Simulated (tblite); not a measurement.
**C2Cl2N2S2Zr (Zr(NCS)2Cl2) at 3 levels**

Wanted: a comparison of 3 runs (GFN1-xTB, GFN2-xTB, IPEA1-xTB) of C2Cl2N2S2Zr (Zr(NCS)2Cl2). The job is set up through a Python script.

The calculation is run with tblite 0.8.0.

2 further runs of the same task are left out: 2 set aside as unsound or not needed.

**1. The structure to begin with**

C2Cl2N2S2Zr: 9 atoms, total charge 0, spin state singlet. As SMILES, `S=C=[N][Zr]([Cl])([Cl])[N]=C=S`. The shape comes from GFN2-xTB, which is rough for such elements, and wasn't checked as a minimum. This is one conformer, not always the lowest.

Bond lengths: Zr1–N2 2.022 Å, N2–C3 1.199 Å, C3–S4 1.556 Å, Zr1–N5 2.022 Å, N5–C6 1.200 Å, C6–S7 1.556 Å, Zr1–Cl8 2.270 Å, Zr1–Cl9 2.267 Å. Angles: Zr1–N2–C3 175.6°, N2–Zr1–N5 117.5°, N2–Zr1–Cl8 109.5°, N2–Zr1–Cl9 109.1°, N5–Zr1–Cl8 109.2°, N5–Zr1–Cl9 109.5°, Cl8–Zr1–Cl9 100.8°, N2–C3–S4 179.2°, Zr1–N5–C6 175.7°, N5–C6–S7 179.3°.

**2. A calculation of the kind “dissociation” at GFN1-xTB (run 1)**

geom.xyz

```xyz
9
Zr(NCS)2Cl2
Zr    -0.726200     0.013370    -0.504210
N     -0.848730     0.018630     1.514270
C     -0.834990    -0.011710     2.713260
S     -0.837880    -0.055310     4.268770
N      1.120710    -0.016820    -1.325940
C      2.249110    -0.010180    -1.733220
S      3.706850     0.001300    -2.278480
Cl    -1.885100     1.778430    -1.336450
Cl    -1.943770    -1.717720    -1.317990
```

xtb_job.py

```python
"""GFN1-xTB bond snapping energies"""
import json
import numpy as np
from tblite.interface import Calculator
from tblite.interface import symbols_to_numbers

symbols = list(map(str, np.loadtxt("geom.xyz", skiprows=2, usecols=0, dtype=str, ndmin=1)))
numbers = np.array(symbols_to_numbers(symbols))
positions = np.loadtxt("geom.xyz", skiprows=2, usecols=(1, 2, 3), ndmin=2) / 0.52917721

def run(atoms, charge, uhf):
    calculator = Calculator("GFN1-xTB", numbers[atoms], positions[atoms], charge=charge, uhf=uhf)
    calculator.set("verbosity", 0)
    return calculator.singlepoint()

result = run(list(range(len(numbers))), 0, 0)
a, b = [0, 1, 2, 3, 4, 5, 6, 7], [8]  # atoms on either side of the bond
channels = [[0, 1, 0, 1], [1, 0, -1, 0], [-1, 0, 1, 0]]  # charge and unpaired electrons of a, then of b
print(f"whole molecule: E = {result.get('energy'):.8f} Eh")
print("fragment a:", " ".join(symbols[i] for i in a), "  fragment b:", " ".join(symbols[i] for i in b))
de = []
for qa, na, qb, nb in channels:
    ea, eb = run(a, qa, na).get("energy"), run(b, qb, nb).get("energy")
    de.append(float(ea + eb - result.get("energy")))
    print(f"a({qa:+d}, {na}) + b({qb:+d}, {nb}): E(a) = {ea:.6f}, E(b) = {eb:.6f} Eh, snapping energy {de[-1] * 27.211386:.3f} eV")
out = {k: np.asarray(result.get(k)).tolist() for k in ("energy", "gradient", "charges", "dipole", "orbital-energies", "orbital-occupations")}
out.update(symbols=symbols, positions=(positions * 0.529177210903).tolist(), snap=de)
json.dump(out, open("results.json", "w"))
```

On the command line:

```console
$ python xtb_job.py
```

Standard output:

```text
whole molecule: E = -28.06320965 Eh
fragment a: Zr N C S N C S Cl   fragment b: Cl
a(+0, 1) + b(+0, 1): E(a) = -23.676218, E(b) = -4.166354 Eh, snapping energy 6.004 eV
a(+1, 0) + b(-1, 0): E(a) = -23.240233, E(b) = -4.527948 Eh, snapping energy 8.028 eV
a(-1, 0) + b(+1, 0): E(a) = -23.918080, E(b) = -3.517974 Eh, snapping energy 17.066 eV
```

Wall time 0.43 s (1 thread of AMD EPYC (Zen 3), shared host).

**3. A calculation of the kind “dissociation” at GFN2-xTB (run 2)**

run.py

```python
import json
import numpy as np
from tblite.interface import Calculator

symbols = ["Zr", "N", "C", "S", "N", "C", "S", "Cl", "Cl"]
numbers = np.array([40, 7, 6, 16, 7, 6, 16, 17, 17])
positions = np.array([
    [-0.726200, 0.013370, -0.504210],
    [-0.848730, 0.018630, 1.514270],
    [-0.834990, -0.011710, 2.713260],
    [-0.837880, -0.055310, 4.268770],
    [1.120710, -0.016820, -1.325940],
    [2.249110, -0.010180, -1.733220],
    [3.706850, 0.001300, -2.278480],
    [-1.885100, 1.778430, -1.336450],
    [-1.943770, -1.717720, -1.317990],
]) / 0.5291772

def run(atoms, charge, uhf):
    tb = Calculator("GFN2-xTB", numbers[atoms], positions[atoms], charge=charge, uhf=uhf)
    tb.set("verbosity", 0)
    return tb.singlepoint()

result = run(list(range(len(numbers))), 0, 0)
a, b = [0, 1, 2, 3, 4, 5, 7, 8], [6]  # atoms on either side of the bond
channels = [[0, 0, 0, 0], [1, 1, -1, 1], [-1, 1, 1, 1]]  # charge and unpaired electrons of a, then of b
print(f"whole molecule: E = {result.get('energy'):.8f} Eh")
print("fragment a:", " ".join(symbols[i] for i in a), "  fragment b:", " ".join(symbols[i] for i in b))
de = []
for qa, na, qb, nb in channels:
    ea, eb = run(a, qa, na).get("energy"), run(b, qb, nb).get("energy")
    de.append(float(ea + eb - result.get("energy")))
    print(f"a({qa:+d}, {na}) + b({qb:+d}, {nb}): E(a) = {ea:.6f}, E(b) = {eb:.6f} Eh, snapping energy {de[-1] * 27.211386:.3f} eV")
out = {k: np.asarray(result.get(k)).tolist() for k in ("energy", "gradient", "charges", "dipole", "orbital-energies", "orbital-occupations")}
out.update(symbols=symbols, positions=(positions * 0.529177210903).tolist(), snap=de)
json.dump(out, open("results.json", "w"))
```

On the command line:

```console
$ python run.py
```

Standard output:

```text
whole molecule: E = -27.50816271 Eh
fragment a: Zr N C S N C Cl Cl   fragment b: S
a(+0, 0) + b(+0, 0): E(a) = -24.186691, E(b) = -3.148271 Eh, snapping energy 4.713 eV
a(+1, 1) + b(-1, 1): E(a) = -23.678488, E(b) = -3.404690 Eh, snapping energy 11.564 eV
a(-1, 1) + b(+1, 1): E(a) = -24.436365, E(b) = -2.586983 Eh, snapping energy 13.192 eV
```

Run time: 0.39 s. Hardware: 1 thread of AMD EPYC (Zen 3), shared host.

**4. A calculation of the kind “dissociation” at IPEA1-xTB (run 3)**

molecule.xyz

```xyz
9

Zr    -0.726200     0.013370    -0.504210
N     -0.848730     0.018630     1.514270
C     -0.834990    -0.011710     2.713260
S     -0.837880    -0.055310     4.268770
N      1.120710    -0.016820    -1.325940
C      2.249110    -0.010180    -1.733220
S      3.706850     0.001300    -2.278480
Cl    -1.885100     1.778430    -1.336450
Cl    -1.943770    -1.717720    -1.317990
```

job.py

```python
# IPEA1-xTB bond snapping energies
import json
import numpy as np
from tblite.interface import Calculator
from tblite.interface import symbols_to_numbers

symbols = list(map(str, np.loadtxt("molecule.xyz", skiprows=2, usecols=0, dtype=str, ndmin=1)))
numbers = np.array(symbols_to_numbers(symbols))
positions = np.loadtxt("molecule.xyz", skiprows=2, usecols=(1, 2, 3), ndmin=2) / 0.529177210903

def run(atoms, charge, uhf):
    xtb = Calculator("IPEA1-xTB", numbers[atoms], positions[atoms], charge=charge, uhf=uhf)
    xtb.set("verbosity", 0)
    return xtb.singlepoint()

wfn = run(list(range(len(numbers))), 0, 0)
a, b = [0, 1, 2, 3, 4, 5, 6, 8], [7]  # atoms on either side of the bond
channels = [[0, 1, 0, 1], [1, 0, -1, 0], [-1, 0, 1, 0]]  # charge and unpaired electrons of a, then of b
print(f"whole molecule: E = {wfn.get('energy'):.8f} Eh")
print("fragment a:", " ".join(symbols[i] for i in a), "  fragment b:", " ".join(symbols[i] for i in b))
de = []
for qa, na, qb, nb in channels:
    ea, eb = run(a, qa, na).get("energy"), run(b, qb, nb).get("energy")
    de.append(float(ea + eb - wfn.get("energy")))
    print(f"a({qa:+d}, {na}) + b({qb:+d}, {nb}): E(a) = {ea:.6f}, E(b) = {eb:.6f} Eh, snapping energy {de[-1] * 627.5095:.3f} kcal/mol")
out = {k: np.asarray(wfn.get(k)).tolist() for k in ("energy", "gradient", "charges", "dipole", "orbital-energies", "orbital-occupations")}
out.update(symbols=symbols, positions=(positions * 0.529177210903).tolist(), snap=de)
json.dump(out, open("results.json", "w"))
```

On the command line:

```console
$ python job.py
```

Standard output:

```text
whole molecule: E = -30.34322604 Eh
fragment a: Zr N C S N C S Cl   fragment b: Cl
a(+0, 1) + b(+0, 1): E(a) = -25.754455, E(b) = -4.273246 Eh, snapping energy 197.995 kcal/mol
a(+1, 0) + b(-1, 0): E(a) = -25.348075, E(b) = -4.678145 Eh, snapping energy 198.924 kcal/mol
a(-1, 0) + b(+1, 0): E(a) = -26.004348, E(b) = -3.532380 Eh, snapping energy 506.085 kcal/mol
```

Wall time 0.46 s (1 thread of AMD EPYC (Zen 3), shared host).

**5. All runs side by side**

```tsv
run	level	energy (Eh)	dipole moment (D)	HOMO energy (eV)	LUMO energy (eV)	wall time
1	GFN1-xTB	-28.063210	2.90	-11.72	-9.86	0.43 s
2	GFN2-xTB	-27.508163	0.23	-11.30	-9.20	0.39 s
3	IPEA1-xTB	-30.343226	2.99	-12.25	-9.14	0.46 s
```

**6. Outcome**

| quantity | value |
| --- | --- |
| run 3: total energy | -30.34323 Eh |
| run 3: dipole moment | 2.99 D |
| run 3: HOMO energy | -12.25 eV |
| run 3: LUMO energy | -9.14 eV |
| run 3: HOMO–LUMO gap | 3.12 eV |
| run 3: largest force on an atom | 0.888 eV/Å |

What this shows: The dipole moment (its size) runs from 0.23 D (GFN2-xTB) to 2.99 D (IPEA1-xTB). The HOMO–LUMO gap runs from 1.86 eV (GFN1-xTB) to 3.12 eV (IPEA1-xTB). Force-field and semi-empirical energies have zeros of their own, so their totals don't compare. All runs together took 1.3 s, the longest 0.46 s.
